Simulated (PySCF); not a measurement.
# [Ti(OCHMe2)3Cl]: geometry, NMR shifts and electronic excitations

What NMR shifts and electronic excitations should [Ti(OCHMe2)3Cl] (`CC(C)[O][Ti]([Cl])([O]C(C)C)[O]C(C)C`) show?

The runs use PySCF 2.14.0, with density-fitted response routines of our own; the level of theory stands in each step. All values are computed, except where a source is named. Atoms count from 0, in the outputs and in this text.

## (1) The molecule as given

35 atoms, charge 0, multiplicity 1; geometry from: GFN2-xTB. The atoms were then displaced at random by about 0.01 Å, so the start is not that level's minimum.

Bonds of the start (Å): C0–C1 1.51, C1–C2 1.52, C1–O3 1.39, O3–Ti4 1.69, Ti4–Cl5 2.17, Ti4–O6 1.71, O6–C7 1.38, C7–C8 1.56, C7–C9 1.54, Ti4–O10 1.72, O10–C11 1.40, C11–C12 1.54, C11–C13 1.52, C0–H14 1.08, C0–H15 1.09, C0–H16 1.13, C1–H17 1.12, C2–H18 1.11, C2–H19 1.08, C2–H20 1.09, C7–H21 1.13, C8–H22 1.06, C8–H23 1.09, C8–H24 1.10, C9–H25 1.11, C9–H26 1.10, C9–H27 1.09, C11–H28 1.10, C12–H29 1.10, C12–H30 1.08 and more.

## (2) Geometry optimisation at PBE0-D3(BJ)/def2-SVP

Job settings and geometry (Å):

```
{"job": {"xc": "PBE0", "basis": "def2-SVP", "d3": "d3bj", "grid": 1, "shake": 0.01, "kind": "geom"}, "charge": 0, "multiplicity": 1}
C     -2.076870     2.590950    -1.277450
C     -1.397160     2.232940     0.026310
C     -0.037910     2.917450     0.113660
O     -1.212980     0.857800     0.081940
Ti     0.076410    -0.152000    -0.342460
Cl     0.768820     0.453280    -2.308360
O     -0.328430    -1.801280    -0.550470
C     -1.461900    -2.428460    -0.080640
C     -1.729780    -2.010200     1.402460
C     -2.676090    -2.076630    -0.956440
O      1.331720     0.086590     0.813420
C      2.599370    -0.491150     0.966850
C      2.792010    -1.571010    -0.110760
C      3.655850     0.598240     0.857490
H     -1.509580     2.229200    -2.119600
H     -3.085280     2.172390    -1.312330
H     -2.203680     3.706160    -1.367710
H     -2.021070     2.560520     0.896260
H      0.520550     2.511010     0.988400
H      0.531860     2.720260    -0.782080
H     -0.146050     3.996740     0.229190
H     -1.297250    -3.547010    -0.125120
H     -2.488220    -2.621970     1.820650
H     -2.049790    -0.965350     1.396410
H     -0.780570    -2.124020     1.952520
H     -2.822450    -0.974610    -0.935870
H     -3.583190    -2.591240    -0.612690
H     -2.455150    -2.363370    -1.983070
H      2.644620    -0.960150     1.960900
H      3.739750    -2.102530     0.081670
H      2.865880    -1.122350    -1.090060
H      1.992120    -2.302270    -0.099970
H      3.566290     1.114480    -0.102030
H      4.668020     0.156770     0.924560
H      3.550360     1.334440     1.640060
```

On the command line:

```bash
$ OMP_NUM_THREADS=2 python probes_run.py task.json out
```

This one command runs all jobs of the session in turn.

The program printed:

```text
step   0  E = -1889.49611028  max force = 0.044086
step   1  E = -1889.51800367  max force = 0.018236
step   2  E = -1889.52162635  max force = 0.008858
step   3  E = -1889.52406466  max force = 0.006174
step   4  E = -1889.52552496  max force = 0.006587
step   5  E = -1889.52655427  max force = 0.007164
step   6  E = -1889.52697060  max force = 0.004515
step   7  E = -1889.52712724  max force = 0.001474
step   8  E = -1889.52719792  max force = 0.001365
step   9  E = -1889.52725197  max force = 0.002186
step  10  E = -1889.52729287  max force = 0.001832
step  11  E = -1889.52732310  max force = 0.001666
step  12  E = -1889.52734043  max force = 0.001980
step  13  E = -1889.52733278  max force = 0.002055
step  14  E = -1889.52732087  max force = 0.001887
step  15  E = -1889.52732574  max force = 0.001137
step  16  E = -1889.52733028  max force = 0.001057
step  17  E = -1889.52733428  max force = 0.001059
step  18  E = -1889.52733689  max force = 0.001090
step  19  E = -1889.52733865  max force = 0.001126
step  20  E = -1889.52733943  max force = 0.001143
step  21  E = -1889.52733971  max force = 0.001146
step  22  E = -1889.52733978  max force = 0.001146
step  23  E = -1889.52733981  max force = 0.001146
step  24  E = -1889.52733982  max force = 0.001146
step  25  E = -1889.52733983  max force = 0.001145
step  26  E = -1889.52733983  max force = 0.001146
step  27  E = -1889.52733984  max force = 0.001146
step  28  E = -1889.52733984  max force = 0.001145
step  29  E = -1889.52733984  max force = 0.001145
step  30  E = -1889.52733985  max force = 0.001145
step  31  E = -1889.52733985  max force = 0.001145
step  32  E = -1889.52733985  max force = 0.001145
step  33  E = -1889.52733985  max force = 0.001145
step  34  E = -1889.52733986  max force = 0.001144
step  35  E = -1889.52733986  max force = 0.001144
step  36  E = -1889.52733986  max force = 0.001144
step  37  E = -1889.52733986  max force = 0.001144
step  38  E = -1889.52733987  max force = 0.001144
step  39  E = -1889.52733987  max force = 0.001144
step  40  E = -1889.52733987  max force = 0.001144
step  41  E = -1889.52733987  max force = 0.001145
step  42  E = -1889.52733987  max force = 0.001144
step  43  E = -1889.52733987  max force = 0.001144
step  44  E = -1889.52733987  max force = 0.001144
step  45  E = -1889.52733987  max force = 0.001144
optimisation not converged
```

It took 38 min on 2 threads of Intel Xeon Platinum 8375C at 2.90GHz, shared host; peak memory 3.2 GiB.

Step by step: (not every step is listed)

```
step  energy from step 0 (eV)  largest force component (eV/Å)
   0                   0.0000                          2.2670
   1                  -0.5957                          0.9377
   2                  -0.6943                          0.4555
   3                  -0.7607                          0.3175
   4                  -0.8004                          0.3387
   5                  -0.8284                          0.3684
   6                  -0.8398                          0.2322
   7                  -0.8440                          0.0758
   8                  -0.8459                          0.0702
  11                  -0.8493                          0.0857
  14                  -0.8493                          0.0970
  17                  -0.8496                          0.0545
  20                  -0.8498                          0.0588
  23                  -0.8498                          0.0589
  26                  -0.8498                          0.0589
  29                  -0.8498                          0.0589
  32                  -0.8498                          0.0589
  35                  -0.8498                          0.0588
  38                  -0.8498                          0.0588
  40                  -0.8498                          0.0588
  41                  -0.8498                          0.0589
  42                  -0.8498                          0.0588
  43                  -0.8498                          0.0588
  44                  -0.8498                          0.0588
  45                  -0.8498                          0.0588
```

Close pairs (by a distance rule), those that changed most:

```
   bond  before (Å)  after (Å)  change (Å)
 Ti4–C7       2.760      3.033      +0.273
 C1–Ti4       2.828      3.036      +0.208
Ti4–C11       2.863      3.040      +0.177
Ti4–Cl5       2.170      2.239      +0.068
 O3–Ti4       1.692      1.759      +0.067
 Ti4–O6       1.711      1.764      +0.053
  C7–C8       1.564      1.519      -0.045
 C8–H22       1.060      1.100      +0.040
```

The end geometry stands in the next job.

The optimisation stopped before it met its thresholds, so this geometry is not quite a stationary point, and what follows inherits that.

```
                         at the end point                value
  point group (found at 0.08 Å tolerance)                   C1
rotational constants (GHz, main isotopes)  0.486, 0.429, 0.303
                        dipole moment (D)                 2.68
```

## (3) NMR shieldings: PBE0/pcSseg-1

Job settings and geometry (Å):

```
{"job": {"kind": "nmr", "xc": "PBE0", "basis": "pcSseg-1"}, "charge": 0, "multiplicity": 1}
C     -2.294507     2.776932    -1.034763
C     -1.422924     2.457612     0.166828
C     -0.188437     3.339445     0.250512
O     -1.040052     1.104004     0.101109
Ti     0.176814    -0.056075    -0.415607
Cl     0.809059     0.536868    -2.479887
O     -0.480261    -1.692983    -0.432352
C     -1.587880    -2.506441    -0.133085
C     -1.942971    -2.364774     1.337346
C     -2.742466    -2.152733    -1.054651
O      1.619501     0.056917     0.589971
C      2.911855    -0.426764     0.857770
C      3.050010    -1.858585     0.369054
C      3.919834     0.513832     0.220467
H     -1.719612     2.627293    -1.961860
H     -3.171759     2.114168    -1.061957
H     -2.645651     3.819254    -1.000381
H     -2.018576     2.577378     1.091279
H      0.432472     3.055462     1.112826
H      0.415928     3.224651    -0.663736
H     -0.467978     4.398626     0.353918
H     -1.277107    -3.549880    -0.329361
H     -2.769989    -3.037623     1.609393
H     -2.249803    -1.328632     1.552343
H     -1.075442    -2.607358     1.968751
H     -3.063860    -1.114611    -0.873500
H     -3.601300    -2.819687    -0.885941
H     -2.433895    -2.239662    -2.106548
H      3.042493    -0.407451     1.956497
H      4.034150    -2.271811     0.636445
H      2.944186    -1.897503    -0.727316
H      2.270861    -2.496216     0.811713
H      3.764209     0.542773    -0.869174
H      4.950203     0.185230     0.423892
H      3.793679     1.534016     0.610862
```

With the program's defaults for keys left out, this is: GIAO PBE0/pcSseg-1 NMR shielding, non-relativistic, gas phase.

The program printed:

```text
coarse grid: 127840 points
cycle   1  E = -1889.5448113970  dE =  1.251e+00  |g| = 1.510e+00  |ddm| = 5.211e+00
cycle   2  E = -1880.0571661631  dE =  9.488e+00  |g| = 8.344e+00  |ddm| = 3.546e+00
cycle   3  E = -1889.7730736356  dE = -9.716e+00  |g| = 1.062e+00  |ddm| = 2.921e+00
cycle   4  E = -1889.9413429713  dE = -1.683e-01  |g| = 4.467e-01  |ddm| = 1.062e+00
cycle   5  E = -1889.9809973950  dE = -3.965e-02  |g| = 7.616e-02  |ddm| = 3.410e-01
cycle   6  E = -1889.9822193817  dE = -1.222e-03  |g| = 2.183e-02  |ddm| = 9.337e-02
cycle   7  E = -1889.9823151455  dE = -9.576e-05  |g| = 7.463e-03  |ddm| = 1.988e-02
cycle   8  E = -1889.9823251413  dE = -9.996e-06  |g| = 3.203e-03  |ddm| = 6.370e-03
cycle   9  E = -1889.9823268699  dE = -1.729e-06  |g| = 1.078e-03  |ddm| = 2.334e-03
final grid: 272312 points
cycle  10  E = -1889.9823197798  dE =  7.896e-07  |g| = 2.649e-03  |ddm| = 4.148e-03
cycle  11  E = -1889.9823108918  dE =  8.888e-06  |g| = 7.346e-03  |ddm| = 5.434e-03
cycle  12  E = -1889.9823210100  dE = -1.012e-05  |g| = 7.652e-04  |ddm| = 4.059e-03
cycle  13  E = -1889.9823211292  dE = -1.192e-07  |g| = 1.266e-04  |ddm| = 5.594e-04
cycle  14  E = -1889.9823211325  dE = -3.293e-09  |g| = 1.666e-05  |ddm| = 9.543e-05
cycle  15  E = -1889.9823211325  dE = -2.774e-11  |g| = 1.084e-05  |ddm| = 2.320e-05
converged SCF energy = -1889.9823211325

GIAO shielding tensors (ppm)
atom      isotropic    diamagn.    paramagn.     s11        s22        s33       span
  0 C      158.487     248.744     -90.256    139.215    153.153    183.094     43.879
  1 C      101.943     237.272    -135.330     73.070     79.376    153.382     80.312
  2 C      156.025     252.603     -96.578    137.171    149.818    181.087     43.916
  3 O      -79.285     415.580    -494.865   -350.370   -152.151    264.666    615.036
  4 Ti    -230.561    1616.693   -1847.255   -290.682   -237.780   -163.221    127.461
  5 Cl     521.523    1155.043    -633.519    239.518    332.088    992.964    753.447
  6 O      -81.778     415.736    -497.514   -394.499    -86.667    235.832    630.331
  7 C      103.690     238.897    -135.207     73.979     83.372    153.719     79.740
  8 C      156.187     252.112     -95.925    137.241    148.844    182.477     45.236
  9 C      156.713     250.588     -93.876    138.102    149.757    182.279     44.177
 10 O      -73.845     415.886    -489.731   -370.456    -93.678    242.600    613.056
 11 C      102.977     236.720    -133.743     75.400     80.172    153.360     77.960
 12 C      156.291     252.458     -96.167    138.943    149.152    180.779     41.836
 13 C      158.925     248.469     -89.544    140.600    153.013    183.160     42.560
 14 H       29.553      31.331      -1.778     26.917     28.821     32.920      6.004
 15 H       29.825      30.390      -0.566     26.291     27.977     35.206      8.915
 16 H       30.390      27.477       2.913     26.179     28.338     36.653     10.474
 17 H       27.299      30.907      -3.608     25.067     26.341     30.488      5.421
 18 H       29.287      33.658      -4.371     26.587     26.858     34.414      7.827
 19 H       29.591      33.355      -3.764     26.875     28.691     33.208      6.333
 20 H       30.154      28.952       1.202     26.144     28.055     36.265     10.121
 21 H       27.442      30.199      -2.758     24.714     26.665     30.947      6.233
 22 H       30.259      29.326       0.934     26.369     28.062     36.346      9.976
 23 H       29.923      34.173      -4.250     27.074     29.105     33.592      6.518
 24 H       29.777      32.969      -3.191     26.452     27.940     34.940      8.488
 25 H       29.773      33.207      -3.434     27.010     28.329     33.980      6.970
 26 H       30.244      28.261       1.984     26.423     27.965     36.345      9.921
 27 H       29.517      30.982      -1.465     26.617     27.335     34.600      7.983
 28 H       27.313      30.994      -3.681     25.122     26.181     30.637      5.514
 29 H       30.128      28.664       1.464     26.142     28.064     36.178     10.037
 30 H       29.814      33.102      -3.288     27.389     29.037     33.017      5.628
 31 H       29.370      33.664      -4.294     26.163     27.099     34.847      8.684
 32 H       29.603      31.235      -1.632     27.099     28.645     33.066      5.967
 33 H       30.419      27.295       3.125     26.158     28.428     36.672     10.514
 34 H       29.800      30.493      -0.694     26.365     27.897     35.136      8.772
```

Run time: 2.6 min. Hardware: 2 threads of Intel Xeon Platinum 8375C at 2.90GHz, shared host; peak memory 3 GiB.

The references, computed at this level on geometries of the same kind, shield at (ppm): ¹H TMS 31.27, ¹³C TMS 184.4, ¹⁷O H2O 334.6, ³⁵Cl HCl 943. Their shielding less the atom's gives the shift. The references are single molecules in the gas phase, so shifts against H2O, NH3, PH3, H3PO4 or CFCl3 are not on the usual liquid scales and can be off by tens of ppm. Atoms listed in one row are averaged.

```
                              atoms                        environment  σ (ppm)  δ (ppm)
                        C1, C7, C11                 sp3 CH bonded to O    102.9     81.5
           C0, C2, C8, C9, C12, C13                      methyl carbon    157.1     27.3
                      H17, H21, H28  hydrogen on an sp3 CH bonded to O    27.35     3.92
H14, H15, H16, H18, H19 and 13 more        hydrogen on a methyl carbon    29.86     1.41
                        O3, O6, O10             oxygen bonded to C, Ti    -78.3    412.9
                                Ti4               Ti bonded to Cl, 3 O     -231        –
                                Cl5              chlorine bonded to Ti      522      422
```

The run also stored atomic charges by several schemes (e):

```
                   atoms  Mulliken    IAO  Hirshfeld  ESP fit
C0, C2, C8, C9, C12, C13     -0.28  -0.42      -0.12    -0.59
             C1, C7, C11      0.02   0.11       0.06     0.59
             O3, O6, O10     -0.71  -0.55      -0.24    -0.53
                     Ti4      1.55   1.33       0.59     0.97
                     Cl5     -0.41  -0.47      -0.22    -0.34
```

Mayer bond orders: C0–C1 1.04, C1–C2 1.05, C1–O3 0.83, O3–Ti4 0.92, Ti4–Cl5 0.95, Ti4–O6 0.92, O6–C7 0.85, C7–C8 1.04, C7–C9 1.04, Ti4–O10 0.92, O10–C11 0.84, C11–C12 1.05, C11–C13 1.04.

## (4) Excited states and response: PBE0/def2-SVPD

Same as in step 3 but for these lines:

```diff
@@ -1,2 +1,2 @@
-{"job": {"kind": "nmr", "xc": "PBE0", "basis": "pcSseg-1"}, "charge": 0, "multiplicity": 1}
+{"job": {"kind": "uv", "xc": "PBE0", "basis": "def2-SVPD", "ip": false}, "charge": 0, "multiplicity": 1}
 C     -2.294507     2.776932    -1.034763
```

Level: TDDFT PBE0/def2-SVPD, vertical, gas phase, core orbitals frozen in the response.

The program printed:

```text
coarse grid: 127840 points
cycle   1  E = -1889.1256606371  dE =  1.127e+00  |g| = 1.409e+00  |ddm| = 1.262e+01
cycle   2  E = -1881.4013832684  dE =  7.724e+00  |g| = 7.101e+00  |ddm| = 1.099e+01
cycle   3  E = -1889.3536365914  dE = -7.952e+00  |g| = 9.400e-01  |ddm| = 9.219e+00
cycle   4  E = -1889.4865582365  dE = -1.329e-01  |g| = 4.636e-01  |ddm| = 2.998e+00
cycle   5  E = -1889.5353627065  dE = -4.880e-02  |g| = 7.752e-02  |ddm| = 1.233e+00
cycle   6  E = -1889.5368130344  dE = -1.450e-03  |g| = 2.048e-02  |ddm| = 2.586e-01
cycle   7  E = -1889.5369105179  dE = -9.748e-05  |g| = 7.430e-03  |ddm| = 7.090e-02
cycle   8  E = -1889.5369200512  dE = -9.533e-06  |g| = 3.721e-03  |ddm| = 1.712e-02
cycle   9  E = -1889.5369226872  dE = -2.636e-06  |g| = 9.000e-04  |ddm| = 6.216e-03
final grid: 272312 points
cycle  10  E = -1889.5369094640  dE = -2.000e-08  |g| = 1.999e-03  |ddm| = 4.208e-02
cycle  11  E = -1889.5369043145  dE =  5.149e-06  |g| = 5.350e-03  |ddm| = 1.564e-02
cycle  12  E = -1889.5369102242  dE = -5.910e-06  |g| = 5.737e-04  |ddm| = 1.290e-02
cycle  13  E = -1889.5369102995  dE = -7.525e-08  |g| = 1.200e-04  |ddm| = 1.736e-03
cycle  14  E = -1889.5369103024  dE = -2.944e-09  |g| = 2.269e-05  |ddm| = 1.983e-04
cycle  15  E = -1889.5369103025  dE = -9.277e-11  |g| = 1.244e-05  |ddm| = 9.649e-05
converged SCF energy = -1889.5369103025

Static polarisability (au): isotropic 177.362, principal 154.188 185.197 192.700

Singlet excitations
state   eV       nm        f      main configurations
  1   4.9341    251.3   0.00040   H-1->L 0.92
  2   5.0170    247.1   0.00882   H->L 0.66, H-1->L+1 0.10, H->L+1 0.09
  3   5.1027    243.0   0.00123   H->L+1 0.51, H-2->L 0.38
  4   5.1774    239.5   0.01025   H-1->L+1 0.33, H-2->L 0.28, H->L 0.18
  5   5.2762    235.0   0.02340   H-1->L+1 0.30, H-2->L 0.29, H->L+1 0.27
  6   5.4030    229.5   0.02841   H-2->L+1 0.65, H-1->L+1 0.18
  7   5.6330    220.1   0.00112   H-1->L+2 0.50, H-3->L 0.12, H->L+2 0.10
  8   5.6820    218.2   0.00796   H-3->L 0.70, H-1->L+2 0.12
  9   5.7204    216.7   0.01200   H->L+2 0.67, H-4->L 0.11
 10   5.8166    213.2   0.00877   H-3->L+1 0.38, H-4->L 0.25, H-4->L+1 0.11

Triplet excitations (Tamm-Dancoff, eV): 4.6475 4.8053 4.8588 4.8963
```

It took 4.2 min on 2 threads of Intel Xeon Platinum 8375C at 2.90GHz, shared host; peak memory 4.1 GiB.

Frontier orbitals and where they lie:

```
orbital     eV                        atoms
 HOMO−3  -8.65   O6 17 %, O3 15 %, O10 11 %
 HOMO−2  -8.07   Cl5 31 %, O6 23 %, O3 13 %
 HOMO−1  -7.98   O10 27 %, O3 18 %, O6 13 %
   HOMO  -7.88  Cl5 26 %, O10 24 %, O3 11 %
   LUMO  -1.40   Ti4 75 %, Cl5 6 %, O10 6 %
 LUMO+1  -1.22    Ti4 74 %, O6 8 %, Cl5 6 %
 LUMO+2  -0.71  Ti4 66 %, Cl5 12 %, O10 6 %
```

With each of the 10 states as a Gaussian band of 0.4 eV half-width at 1/e, the curve within the window shown has maxima at 231 nm (ε 3,100) L/(mol cm). Beyond the last state computed it falls off for lack of states. The curve at chosen wavelengths:

nm, ε (L/mol/cm) and a bar:
```
      203        555 #####
      206        842 ########
      210       1300 ############
      213       1671 ################
      216       2037 ####################
      220       2483 ########################
      223       2760 ###########################
      226       2964 #############################
      230       3097 ##############################
      233       3078 ##############################
      236       2960 #############################
      240       2669 ##########################
      243       2380 #######################
      246       2059 ####################
      249       1731 #################
      253       1316 #############
      256       1041 ##########
      259        804 ########
      263        551 #####
      266        405 ####
      269        292 ###
      273        184 #
      276        127 #
      279         87 #
      283         51 
      286         33
```

Further results of this job:

```
           property  computed
  dipole moment (D)      2.85
polarisability (Å³)     26.28
 HOMO–LUMO gap (eV)      6.49
      −ε(HOMO) (eV)      7.88
```

(Part 1 of 2 ends here.)
